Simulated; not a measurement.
A first try at a ladder of methods at one geometry of GeH₈OSi₂, SMILES [SiH3]O[SiH2][GeH3], using the Python package of the program (0.2.0).

`geh8osi2_methods.py`:
```python
# -*- coding: utf-8 -*-
"""GeH8OSi2 at several levels of theory."""

import logging
import sys

import dft as az

logging.basicConfig(stream=sys.stdout, format="%(levelname)s:%(name)s:%(message)s")
log = logging.getLogger("run")
log.setLevel(logging.INFO)

GEOMETRY = """
Si    0.08080    2.32480    0.26010
O     0.80250    0.83130    0.20700
Si   -0.47140   -0.31050   -0.11480
Ge    0.56110   -2.41890   -0.18200
H    -0.96720    2.40240    1.30870
H     1.04010    3.42350    0.50840
H    -0.57960    2.65720   -1.04290
H    -1.40430   -0.25930    0.96790
H    -1.07660   -0.01440   -1.35330
H     1.54680   -2.48570   -1.28660
H     1.15380   -2.74410    1.20110
H    -0.60900   -3.46150   -0.43950
"""


def main():
    mol = az.Crystal.molecule()
    for line in GEOMETRY.strip().splitlines():
        symbol, *xyz = line.split()
        mol = mol.atom(symbol, [float(v) for v in xyz])

    base = (
        mol.calculation()
        .basis(gaussian="def2-SVP")
        .hubbard("Si", "p", u_eff=4.0)
    )

    methods = ["mp2", "ccsd", "ccsd_t"]
    batch = az.Session.batch([base.correlation(m).input() for m in methods])
    reports = sorted(batch.plan().execute().molecular_reports, key=lambda each: each["member"])
    log.info(f"Hartree-Fock reference {reports[0]['reference_energy_ev'] / 27.211386246:.6f} Ha")
    best = reports[-1]["free_energy_ev"] - reports[-1]["reference_energy_ev"]
    for method, each in zip(methods, reports):
        gained = each["free_energy_ev"] - each["reference_energy_ev"]
        log.info(f"{method:8s} total {each['free_energy_ev'] / 27.211386246:.6f} Ha  correlation {gained:9.4f} eV  ({100 * gained / best:.1f} % of the last)")


if __name__ == "__main__":
    main()
```

```console
$ python geh8osi2_methods.py
Traceback (most recent call last):
  File "geh8osi2_methods.py", line 52, in <module>
    main()
    ~~~~^^
  File "geh8osi2_methods.py", line 42, in main
    batch = az.Session.batch([base.correlation(m).input() for m in methods])
dft.GaussianBasisError: member 0 of the batch: invalid value for `basis.gaussian`: such a run doesn't read hamiltonian.hubbard; remove what it names
$ echo $?
1
```

What is wrong, and how is it mended?

The fault: a Hubbard U isn't read in a Gaussian basis. The correction:

```diff
--- before
+++ after
@@ -34,7 +34,3 @@
 
-    base = (
-        mol.calculation()
-        .basis(gaussian="def2-SVP")
-        .hubbard("Si", "p", u_eff=4.0)
-    )
+    base = mol.calculation().basis(gaussian="def2-SVP")
```

The mended script runs so:

Output of `python geh8osi2_methods.py`:
```text
INFO:run:Hartree-Fock reference -2732.290886 Ha
INFO:run:mp2      total -2732.917997 Ha  correlation  -17.0646 eV  (90.0 % of the last)
INFO:run:ccsd     total -2732.969994 Ha  correlation  -18.4795 eV  (97.5 % of the last)
INFO:run:ccsd_t   total -2732.987393 Ha  correlation  -18.9529 eV  (100.0 % of the last)
```

Reading the output:
- Total energies depend on the basis set; only differences at equal settings carry meaning.
- The geometry is a force-field or estimated start, not a minimum of this method, and the basis set is short of its limit. A lower total doesn't mark the better method: functionals have no common bound, and MP2 and coupled cluster aren't variational.
- Inner cores stay frozen; a filled d shell under the valence of the heavier atoms is correlated with it.
